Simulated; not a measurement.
# HfO2 (1T sheet): nanoribbons, part 3 of 4

This session works out how edge energy and gap follow a ribbon's edge and width, starting from HfO2 (1T sheet); the parent structure is relaxed first.

DFT PBEsol, scalar-relativistic, plane waves, PAW. Earlier steps stand in the parts before.

**4. Relaxing cell and atoms**

Input file input.yaml:

```yaml
crystal:
  lattice:
    - [3.2187674263, 2.94e-07, 0.0]
    - [-1.6093839678, 2.7875342131, 0.0]
    - [0.0, 0.0, 29.00676712]
  atoms:
    - { symbol: Hf, position: [0.3333333333, 0.6666666667, 0.3102724258] }
    - { symbol: O, position: [0.6666666667, 0.3333333333, 0.3435463334] }
    - { symbol: O, position: [0.0, 0.0, 0.2769985182] }
  periodic: [true, true, false]
basis:
  ecutwfc: 420
kpoints:
  mp_grid: { grid: [12, 12, 1] }
hamiltonian:
  xc: pbesol
scf:
  occupations: { method: gaussian, width: 0.02 }
output:
  forces: true
  stress: true
  eigenvalues: true
  write_density: true
  write_potential: true
  elf: true
  volumetric_format: npy
relax:
  adjacent_minimum: "off"
  f_tol: 0.005
  max_steps: 80
  cell: { stress_2d_tol: 0.02 }
```

Run with:

```
> dft run input.yaml --threads 4 --pin off --max-ram 11264MiB --backend cpu --events-out ev --progress --plain --runs-dir out
```

What it wrote (excerpt; [...] marks lines left out):

```text
Warning: RAYON_NUM_THREADS=4 ignored (pool sized by the plan → 4); use --threads N
[...]
Pseudopotentials: kind: paw
Pseudopotential: Hf, paw, valence charge 26, recommended cutoff 420 eV (normal), Hf.paw
Pseudopotential: O, paw, valence charge 6, recommended cutoff 420 eV (normal), O.paw
Functional definition: PBEsol
[...]
Crystal: 3 atoms, lattice volume = 260.261 Å³
Basis set: ecut = 420 eV, 5161 PW (Γ), exchange–correlation on 48×48×400 points (8 copies of the dense FFT grid, shifted against one another)
[...]
WARN: The output density's exchange-correlation potential varies sharply where the density is thin. Do not read a vacuum level from v_tot or v_xc, or from such a field of the output density. On a cell that repeats whose density bears no net charge and no dipole along the vacuum's axis use [...]
--- Band table (eV; the first three rows and the last of 19) ---
[... band rows left out ...]
[...]
--- Relaxed structure (1 steps of the walk, 1 accepted, 1 SCFs on fresh bases) ---
  F+E_penalty+E_count = -16724.45847079 eV   max|allowed force component| = 2.179e-4 eV/Å   (the final SCF, on the basis selected at the relaxed cell)
  cell:  # Å, volume = 260.2610 Å³
    - [3.218767426329066, 2.940222460886489e-7, 0.0]
    - [-1.6093839677952673, 2.787534213063705, 0.0]
    - [0.0, 0.0, 29.00676712]
  atoms:
    - { symbol: Hf, position: [0.3333333333333334, 0.6666666666666667, 0.3102724258] }
    - { symbol: O, position: [0.6666666666666667, 0.33333333333333337, 0.34354633340000007] }
    - { symbol: O, position: [0.0, 0.0, 0.2769985182] }
```

It took 4.3 s on 4 threads of Arm Neoverse V2, shared host; peak memory 0.6 GiB.

Step by step:

```
step  energy from step 1 (eV/cell)  largest force component (eV/Å)  pressure (GPa)  volume (Å³)
   1                        0.0000                          0.0002             n/a       260.26
   2                        0.0000                          0.0002             n/a       260.26
```

Step 1 is the start. Step 2 repeats the geometry before it on a plane-wave basis chosen anew for that cell, so its energy need not be comparable with the rows above.

|  | before | after | change |
| --- | --- | --- | --- |
| a (Å) | 3.219 | 3.219 | 0.0 % |
| b (Å) | 3.219 | 3.219 | 0.0 % |
| shortest distance (Å) | 2.094 | 2.094 | 0.0 % |
| space group (0.01 Å) | P-3m1 | P-3m1 | same |

The run keeps the 12 symmetry operations of the start, so it could not have lowered the symmetry.

Density in a lattice plane of the grid's cell (edges 3.22 and 29.01 Å, at 0.000 of the third edge), which holds O.

Ten even steps from '0' (0.00 e/Å³) to '9' (1.57 e/Å³):
```
000000
000000
000000
000000
000000
000000
000000
000000
000000
000000
000000
000000
001210
942424
520002
000000
000000
000000
000000
000000
```
Columns run along the first of these edges and rows up along the second, over one cell in 6 and 20 even steps from the bottom left corner. Atoms in the plane (fractional): O at (0.00, 0.28).

ELF in the same plane.

Values, 12 rows by 6 columns:
```
0.00 0.00 0.00 0.00 0.00 0.00
0.00 0.00 0.00 0.00 0.00 0.00
0.00 0.00 0.00 0.00 0.00 0.00
0.00 0.00 0.00 0.00 0.00 0.00
0.00 0.00 0.00 0.00 0.00 0.00
0.00 0.00 0.00 0.00 0.00 0.00
0.00 0.00 0.00 0.01 0.00 0.00
0.07 0.08 0.19 0.26 0.19 0.08
0.81 0.72 0.32 0.03 0.32 0.72
0.00 0.00 0.00 0.00 0.00 0.00
0.00 0.00 0.00 0.00 0.00 0.00
0.00 0.00 0.00 0.00 0.00 0.00
```
Columns run along the first of these edges and rows up along the second, over one cell in 6 and 12 even steps from the bottom left corner. Atoms in the plane (fractional): O at (0.00, 0.28).

Both are smooth fields of the valence electrons: close to the nuclei they are not physical.

Outside the cores ELF peaks at 0.85 in the shell around O, 0.6 Å from O.

**5. Changed: xc_grid 1, mp_grid.shift [0.5, 0.5, 0.0]**

input.yaml, as its differences from that of step 4:

```diff
@@ -12,4 +12,5 @@
   ecutwfc: 420
+  xc_grid: 1
 kpoints:
-  mp_grid: { grid: [12, 12, 1] }
+  mp_grid: { grid: [12, 12, 1], shift: [0.5, 0.5, 0.0] }
 hamiltonian:
@@ -20,12 +21,3 @@
   forces: true
+  eigenvalues: true
   stress: true
-  eigenvalues: true
-  write_density: true
-  write_potential: true
-  elf: true
-  volumetric_format: npy
-relax:
-  adjacent_minimum: "off"
-  f_tol: 0.005
-  max_steps: 80
-  cell: { stress_2d_tol: 0.02 }
```

Run with:

```
> dft run input.yaml --threads 4 --pin off --max-ram 11264MiB --backend cpu --events-out ev --progress --plain --runs-dir out
```

What it wrote (excerpt; [...] marks lines left out):

```text
Warning: crystal.symmetry: narrowed to the stabiliser of the k-point mesh — unitary ops 12 → 4; excluded 8 operations that carry a point of the 12×12×1 mesh (shift [0.5, 0.5, 0]) off the mesh (the run samples exactly the mesh kpoints.mp_grid names, as under crystal.symmetry.detect: false, [...]
Warning: RAYON_NUM_THREADS=4 ignored (pool sized by the plan → 4); use --threads N
[...]
[... 3 set-up lines as earlier in the session ...]
[...]
SCF converged after 7 iterations
Free energy (F): -16724.458453 eV
[...]
E sigma→0 (E₀):  -16724.458453 eV
Fermi energy:    -5.487715 eV
[...]
--- Forces (eV/Å), atoms counted from 1 ---
  atom   1  Hf     0.00000000     0.00000000     0.00000000
  atom   2  O     -0.00000522     0.00000301    -0.00111754
  atom   3  O      0.00000522    -0.00000301     0.00111754
[...]
--- 2D stress c σ (N/m, compression-positive) ---
        0.006886      -0.000038       0.000000
       -0.000038       0.006843       0.000000
        0.000000       0.000000       0.000000
  P = ½ c Tr σ = 0.0069 N/m
--- Band table (eV; the first three rows and the last of 42) ---
[... band rows left out ...]
[...]
```

Wall time 3.3 s (4 threads of Arm Neoverse V2, shared host); peak memory 0.63 GiB.

```
    run     ending  energy change  gap (eV)  force (eV/Å)  cycles   time
 step 4  converged              0      4.86          0.00       -  4.3 s
variant  converged   0.0 meV/atom      4.88          0.00       7  3.3 s
```

Changing the numerical grids and k-point mesh moves the energy by 0.0 meV/atom, and the gap on the mesh goes from 4.86 to 4.88 eV. A gap read on a mesh depends on which points the mesh holds, and a coarse mesh shifts the density too.

**6. The zigzag ribbon, N = 4, edge spins started opposed**

The ribbon is cut from the relaxed sheet, periodic along c; N counts formula units a period. The edge energy is the mean of both edges over the sheet, -5574.8195 eV an atom.

The cell holds 4 Hf, 8 O: a = 19.200 Å, b = 11.200 Å, c = 3.219 Å, α = 90.00°, β = 90.00°, γ = 90.00°.

**7. Relaxing it**

Pressure and volume refer to the whole cell with its vacuum; only the period along c may change.

Input file input.yaml:

```yaml
crystal:
  lattice:
    - [19.2, 0.0, 0.0]
    - [0.0, 11.2, 0.0]
    - [0.0, 0.0, 3.2187674263]
  atoms:
    - { symbol: Hf, position: [0.2822238781, 0.5, 0.5], spin: 1.0 }
    - { symbol: Hf, position: [0.4274079594, 0.5, 0.0] }
    - { symbol: Hf, position: [0.5725920406, 0.5, 0.5] }
    - { symbol: Hf, position: [0.7177761219, 0.5, 0.0], spin: -1.0 }
    - { symbol: O, position: [0.2338291844, 0.5861757579, 1.0], spin: 1.0 }
    - { symbol: O, position: [0.3790132656, 0.5861757579, 0.5] }
    - { symbol: O, position: [0.5241973469, 0.5861757579, 0.0] }
    - { symbol: O, position: [0.6693814281, 0.5861757579, 0.5] }
    - { symbol: O, position: [0.3306185719, 0.4138242421, 1.0] }
    - { symbol: O, position: [0.4758026531, 0.4138242421, 0.5] }
    - { symbol: O, position: [0.6209867344, 0.4138242421, 0.0] }
    - { symbol: O, position: [0.7661708156, 0.4138242421, 0.5], spin: -1.0 }
basis:
  ecutwfc: 420
kpoints:
  mp_grid: { grid: [1, 1, 17] }
hamiltonian:
  xc: pbesol
scf:
  occupations: { method: gaussian, width: 0.05 }
output:
  forces: true
  stress: true
  eigenvalues: true
  populations: true
  write_density: true
  write_potential: true
  elf: true
  volumetric_format: npy
magnetization:
  spin_polarized: true
relax:
  adjacent_minimum: "off"
  f_tol: 0.02
  max_steps: 45
  cell: { fix: [a, b, alpha, beta, gamma], stress_tol: 0.03 }
```

Run with:

```
> dft run input.yaml --threads 4 --pin off --max-ram 11264MiB --backend cpu --events-out ev --progress --plain --runs-dir out
```

What it wrote (excerpt; [...] marks lines left out):

```text
Warning: RAYON_NUM_THREADS=4 ignored (pool sized by the plan → 4); use --threads N
[...]
[... 4 set-up lines as earlier in the session ...]
[...]
Crystal: 12 atoms, lattice volume = 692.164 Å³
Basis set: ecut = 420 eV, 13587 PW (Γ), exchange–correlation on 270×150×48 points (8 copies of the dense FFT grid, shifted against one another)
[...]
WARN: the starting moments were not kept: the SCF closed with an absolute magnetisation of 4.2e-6 μB, where they sum to 4 μB in size (4 sites). That is at most 0.1 of that sum. Measured as dr2_m measures the in/out step, that magnetisation stands 1.6e-12 eV from none, at or under the [...]
Starting moments: Σ|m| = 4 μB on 4 of 12 sites; this step starts from the density that it was given
[...]
spin=Collinear: Resta preconditioning applied to the charge; magnetization (m = ρ↑ − ρ↓) channel mixes plain (no charge-response kernel on spin).
[...]
SCF iter   6: F=—  HF=-66895.330999 eV  |F-HF|=—  |Δ(HF+E_count)|=   4.03e-4  Δρ=7.32e-5 (↑7.32e-5 ↓7.32e-5)  dr2=9.15e-5  dr2_m=4.66e-6  M=0.000 μB ∫|m|=0.001 μB  β_m=0.52  ethr=5.71e-7  ⟨swp⟩=2.0  Hψ=2772  notcnv=0  defer=240
```

**8. The output, continued: zigzag ribbon, 4 formula units a period, edge spins opposed**

The log, continued (excerpt; [...] marks lines left out):

```text
SCF iter   7: F=—  HF=-66895.331013 eV  |F-HF|=—  |Δ(HF+E_count)|=   1.31e-5  Δρ=1.88e-5 (↑1.88e-5 ↓1.88e-5)  dr2=4.70e-6  dr2_m=4.39e-7  M=0.000 μB ∫|m|=0.000 μB  β_m=0.55  ethr=6.02e-8  ⟨swp⟩=2.0  Hψ=2772  notcnv=0  defer=240
[...]
relax step   8: F+E_penalty+E_count = -66895.47024220 eV  Δ(F+E_penalty+E_count) = +6.652e-3 eV  max|allowed force component| = 1.899e-2 eV/Å  Δτ_max = 0.0000 Å  P = -0.005 GPa  Ω = 684.901 Å³  fix = [a, b, alpha, beta, gamma]  reactions: a -0.001, b -0.005 GPa; gamma +0.008 GPa/rad  [...]
[...]
```

[end of part 3 of 4]
